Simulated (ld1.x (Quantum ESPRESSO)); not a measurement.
# Tm: generating and testing an ultrasoft potential

Do these settings give a usable potential? It is generated, then checked for transferability, scattering, ghosts and hardness.

Program: ld1.x (Quantum ESPRESSO) 7.5. Reference atom: PBE, scalar-relativistic, spherical and spin-unpolarised. All values are calculated.

### 1 Starting point

Typed settings, in words:

* element: thulium (Tm, Z = 69)
* type: ultrasoft
* frozen core: [Kr] 4d10
* valence charge: 23
* reference configuration: 4f13 5s2 5p6 5d0 6s2 6p0
* partial waves: 5s (bound): rcut 1.80, rcutus 2.35 bohr; 6s (bound): rcut 1.80, rcutus 2.35 bohr; 5p (bound): rcut 2.50, rcutus 2.65 bohr; 6p (bound, empty): rcut 2.50, rcutus 2.65 bohr; 5d (bound, empty): rcut 3.20, rcutus 3.80 bohr; 5d channel at 0.25 Ry: rcut 3.20, rcutus 3.80 bohr; 4f (bound): rcut 0.60, rcutus 0.65 bohr; 4f channel at 1 Ry: rcut 0.60, rcutus 0.65 bohr
* local potential: all-electron potential smoothed inside 1.80 bohr (lloc = -1)
* core correction: a·sin(br)/r model core inside 0.50 bohr
* augmentation charge: built from norm-conserving waves at rcut, not smoothed further

The nodes and maxima of the atom's own shells, from an earlier all-electron run, set the scale for the radii.

All-electron outer shells of the reference configuration (PBE, scalar-relativistic, ld1.x):

```json
{"shell": "4p", "level (eV)": "-326.31", "outermost node (bohr)": "0.26", "outermost maximum (bohr)": "0.49"}
{"shell": "4d", "level (eV)": "-171.61", "outermost node (bohr)": "0.24", "outermost maximum (bohr)": "0.50"}
{"shell": "5s", "level (eV)": "-53.37", "outermost node (bohr)": "0.59", "outermost maximum (bohr)": "1.10"}
{"shell": "5p", "level (eV)": "-26.90", "outermost node (bohr)": "0.63", "outermost maximum (bohr)": "1.26"}
{"shell": "6s", "level (eV)": "-3.87", "outermost node (bohr)": "1.49", "outermost maximum (bohr)": "3.33"}
{"shell": "4f", "level (eV)": "-3.09", "outermost node (bohr)": "–", "outermost maximum (bohr)": "0.50"}
{"shell": "6p", "level (eV)": "-1.12", "outermost node (bohr)": "1.84", "outermost maximum (bohr)": "4.67"}
{"shell": "5d", "level (eV)": "-0.79", "outermost node (bohr)": "0.72", "outermost maximum (bohr)": "2.12"}
```

### 2 Generating the potential

The input, Tm.in:

```
 &input
   title='Tm', zed=69., rel=1, dft='PBE', iswitch=3,
   config='[Xe] 4f13 5d0 6s2 6p0',
   nld=4, rlderiv=4.10, eminld=-6.0, emaxld=5.0, deld=0.02
 /
 &inputp
   pseudotype=3, tm=.true., lloc=-1, rcloc=1.80,
   nlcc=.true., rcore=0.50,
   file_pseudopw='Tm.UPF', file_wfcaegen='ae.wfc', file_wfcncgen='nc.wfc', file_beta='beta', file_chi='chi', file_wfcusgen='us.wfc'
 /
8
5S  1  0   2.00   0.00  1.80  2.35  0.0
6S  2  0   2.00   0.00  1.80  2.35  0.0
5P  2  1   6.00   0.00  2.50  2.65  0.0
6P  3  1   0.00   0.00  2.50  2.65  0.0
5D  3  2   0.00   0.00  3.20  3.80  0.0
5D  3  2   0.00   0.25  3.20  3.80  0.0
4F  4  3  13.00   0.00  0.60  0.65  0.0
4F  4  3   0.00   1.00  0.60  0.65  0.0
 &test
   configts(1)='4f13 5s2 5p6 5d0 6s2 6p0'
 /
```

Run with:

```bash
ld1.x < Tm.in > Tm.out
```

What the program wrote to Tm.out (without the banner and most projector matrices):

```text
     Program LD1 v.7.5
     --------------------------- All-electron run ----------------------------

     Tm
     scalar relativistic calculation

     atomic number is 69.00
     dft =PBE   lsd =0 sic =0 latt =0  beta=0.20 tr2=1.0E-14
     Exchange-correlation= PBE
                           (   1   4   3   4   0   0   0)
     mesh =1269 r(mesh) = 101.07810 a.u. xmin = -7.00 dx = 0.01250
     1 Ry =  13.60569312 eV, c = 137.03599908

     n l     nl                  e(Ry)          e(Ha)          e(eV)
     1 0     1S 1( 2.00)     -4357.8710     -2178.9355    -59291.8555
     2 0     2S 1( 2.00)      -735.2324      -367.6162    -10003.3462
     2 1     2P 1( 6.00)      -649.0993      -324.5496     -8831.4458
     3 0     3S 1( 2.00)      -165.2394       -82.6197     -2248.1968
     3 1     3P 1( 6.00)      -139.1623       -69.5812     -1893.3997
     4 0     4S 1( 2.00)       -32.5497       -16.2749      -442.8614
     4 1     4P 1( 6.00)       -23.9831       -11.9915      -326.3060
     3 2     3D 1(10.00)      -106.9927       -53.4964     -1455.7104
     5 0     5S 1( 2.00)        -3.9229        -1.9615       -53.3744
     5 1     5P 1( 6.00)        -1.9771        -0.9886       -26.9003
     4 2     4D 1(10.00)       -12.6128        -6.3064      -171.6056
     4 3     4F 1(13.00)        -0.2272        -0.1136        -3.0906
     5 2     5D 1( 0.00)        -0.0579        -0.0290        -0.7884
     6 0     6S 1( 2.00)        -0.2847        -0.1424        -3.8741
     6 1     6P 1( 0.00)        -0.0823        -0.0411        -1.1196

     final scf error:  8.8E-15 reached in  29 iterations

     Etot =  -27134.947358 Ry,  -13567.473679 Ha, -369189.766667 eV

     Ekin =   29498.065845 Ry,   14749.032923 Ha,  401341.631609 eV
     Encl =  -66698.679213 Ry,  -33349.339606 Ha, -907481.761078 eV
     Eh   =   10635.946522 Ry,    5317.973261 Ha,  144709.424448 eV
     Exc  =    -570.280512 Ry,    -285.140256 Ha,   -7759.061647 eV

     normalization and overlap integrals

     s(1S/1S) =  1.000000  <r> =   0.0200  <r2> =    0.0005  r(max) =   0.0126
     s(2S/2S) =  1.000000  <r> =   0.0849  <r2> =    0.0085  r(max) =   0.0718
     s(2P/2P) =  1.000000  <r> =   0.0754  <r2> =    0.0069  r(max) =   0.0588
     s(3S/3S) =  1.000000  <r> =   0.2209  <r2> =    0.0558  r(max) =   0.2026
     s(3P/3P) =  1.000000  <r> =   0.2203  <r2> =    0.0562  r(max) =   0.2001
     s(4S/4S) =  1.000000  <r> =   0.4978  <r2> =    0.2798  r(max) =   0.4623
     s(4P/4P) =  1.000000  <r> =   0.5284  <r2> =    0.3178  r(max) =   0.4860
     s(3D/3D) =  1.000000  <r> =   0.1999  <r2> =    0.0469  r(max) =   0.1638
     s(5S/5S) =  1.000000  <r> =   1.2303  <r2> =    1.7071  r(max) =   1.0952
     s(5P/5P) =  1.000000  <r> =   1.4735  <r2> =    2.4818  r(max) =   1.2566
     s(4D/4D) =  1.000000  <r> =   0.5716  <r2> =    0.3795  r(max) =   0.4983
     s(4F/4F) =  1.000001  <r> =   0.8112  <r2> =    0.9293  r(max) =   0.4983
     s(5D/5D) =  1.000000  <r> =   3.7898  <r2> =   19.1453  r(max) =   2.1242
     s(6S/6S) =  1.000000  <r> =   3.9716  <r2> =   18.0393  r(max) =   3.3314
     s(6P/6P) =  1.000000  <r> =   5.8760  <r2> =   40.1292  r(max) =   4.6688

     ------------------------ End of All-electron run ------------------------

     --------------------- Generating US pseudopotential ---------------------

      Generating local potential from pseudized AE potential:
      Matching radius rcloc =   1.8000

      Local pseudo, rcloc= 1.806 Estimated cut-off energy=     7.70 Ry

      Computing core charge for nlcc:

       r > 0.50 : true rho core
       r < 0.50 : rho core = a sin(br)/r    a= 107.25  b=   4.37

      Integrated core pseudo-charge :  22.15

      Wfc   5S  rcut= 1.806  Using Troullier-Martins method
      Wfc-us  5S rcutus= 2.377  Estimated cut-off energy=    10.16 Ry

      Wfc   6S  rcut= 1.806  Using Troullier-Martins method
      Wfc-us  6S rcutus= 2.377  Estimated cut-off energy=    20.73 Ry

      Wfc   5P  rcut= 2.499  Using Troullier-Martins method
      Wfc-us  5P rcutus= 2.627  Estimated cut-off energy=    12.56 Ry

      Wfc   6P  rcut= 2.499  Using Troullier-Martins method
      Wfc-us  6P rcutus= 2.627  Estimated cut-off energy=    23.54 Ry

      Wfc   5D  rcut= 3.209  Using Troullier-Martins method
      Wfc-us  5D rcutus= 3.822  Estimated cut-off energy=     7.77 Ry

      Wfc   5D  rcut= 3.209  Using Troullier-Martins method
      Wfc-us  5D rcutus= 3.822  Estimated cut-off energy=    11.37 Ry

      Wfc   4F  rcut= 0.601  Using Troullier-Martins method
      Wfc-us  4F rcutus= 0.648  Estimated cut-off energy=   368.07 Ry

      Wfc   4F  rcut= 0.601  Using Troullier-Martins method
      Wfc-us  4F rcutus= 0.648  Estimated cut-off energy=   371.98 Ry

     ------------------- End of pseudopotential generation -------------------

     [... the all-electron block is printed once more ...]


     Computing logarithmic derivative in   4.09458

       Warning: n=1, l=0 expected 0 nodes, found 1
       Setting wfc to zero for this iteration
       (This warning will only be printed once per wavefunction)

       Warning: n=3, l=1 expected 1 nodes, found 2
       Setting wfc to zero for this iteration
       (This warning will only be printed once per wavefunction)

       Zero norm: self consistency problem; state:  6 (l=  1, j=0.0)
     Computing logarithmic derivative in   4.09458
     Computing the partial wave expansion
     R is outside the sphere for l=    0 j= 0.00
     R is outside the sphere for l=    0 j= 0.00
     R is outside the sphere for l=    1 j= 0.00
     R is outside the sphere for l=    1 j= 0.00
     R is outside the sphere for l=    2 j= 0.00
     R is outside the sphere for l=    2 j= 0.00
     R is outside the sphere for l=    3 j= 0.00
     R is outside the sphere for l=    3 j= 0.00

     ---------------------- Testing the pseudopotential ----------------------

     Tm
     scalar relativistic calculation

     atomic number is 69.00   valence charge is 23.00
     dft =PBE   lsd =0 sic =0 latt =0  beta=0.20 tr2=1.0E-14
     mesh =1269 r(mesh) = 101.07810 xmin = -7.00 dx = 0.01250

     n l     nl             e AE (Ry)        e PS (Ry)    De AE-PS (Ry)
     4 3     4F   1(13.00)       -0.22716       -0.34800        0.12084  !
     1 0     5S   1( 2.00)       -3.92295       -4.02997        0.10703  !
     2 1     5P   1( 6.00)       -1.97713       -2.08051        0.10338  !
     3 2     5D   1( 0.00)       -0.05795       -0.07533        0.01738  !
     2 0     6S   1( 2.00)       -0.28474       -0.25627       -0.02848  !
     3 1     6P   1( 0.00)       -0.08229       -0.08229        0.00000

     eps = 8.8E-15  iter = 18

     Etot =  -27134.947358 Ry,  -13567.473679 Ha, -369189.766667 eV
     Etotps =  -524.115273 Ry,    -262.057637 Ha,   -7130.951566 eV

     Ekin =     435.675747 Ry,     217.837874 Ha,    5927.670518 eV
     Encl =    -966.993368 Ry,    -483.496684 Ha,  -13156.615014 eV
     Ehrt =     424.239271 Ry,     212.119635 Ha,    5772.069328 eV
     Ecxc =    -142.597710 Ry,     -71.298855 Ha,   -1940.140677 eV
     (Ecc =     -80.954173 Ry,     -40.477087 Ha,   -1101.437639 eV)
     Epseu=    -274.439214 Ry,    -137.219607 Ha,   -3733.935720 eV

     ---------------------- End of pseudopotential test ----------------------
```

It took 3.1 s on 1 thread of Neoverse-V2, shared host. (Generation and the later configuration tests together.)

Partial waves on a coarse radial grid (AE all-electron, PS pseudo):

```tsv
r (bohr)	6s AE	6s PS
0.190	0.0891	0.3023
0.380	-0.1485	0.5470
0.570	-0.0082	0.6909
0.760	0.1822	0.7158
0.950	0.2477	0.6306
1.140	0.2051	0.4663
1.330	0.1036	0.2644
1.520	-0.0190	0.0640
1.710	-0.1399	-0.1077
1.900	-0.2479	-0.2405
2.090	-0.3384	-0.3382
2.280	-0.4108	-0.4109
2.470	-0.4663	-0.4663
2.660	-0.5067	-0.5067
2.850	-0.5343	-0.5343
3.040	-0.5511	-0.5511
3.230	-0.5588	-0.5588
3.420	-0.5590	-0.5590
3.610	-0.5528	-0.5528
3.800	-0.5414	-0.5414
3.990	-0.5259	-0.5259
4.180	-0.5071	-0.5071
4.370	-0.4858	-0.4858
4.560	-0.4629	-0.4629
4.750	-0.4389	-0.4389
4.940	-0.4143	-0.4143
```

(Continued in part 2 of 2.)
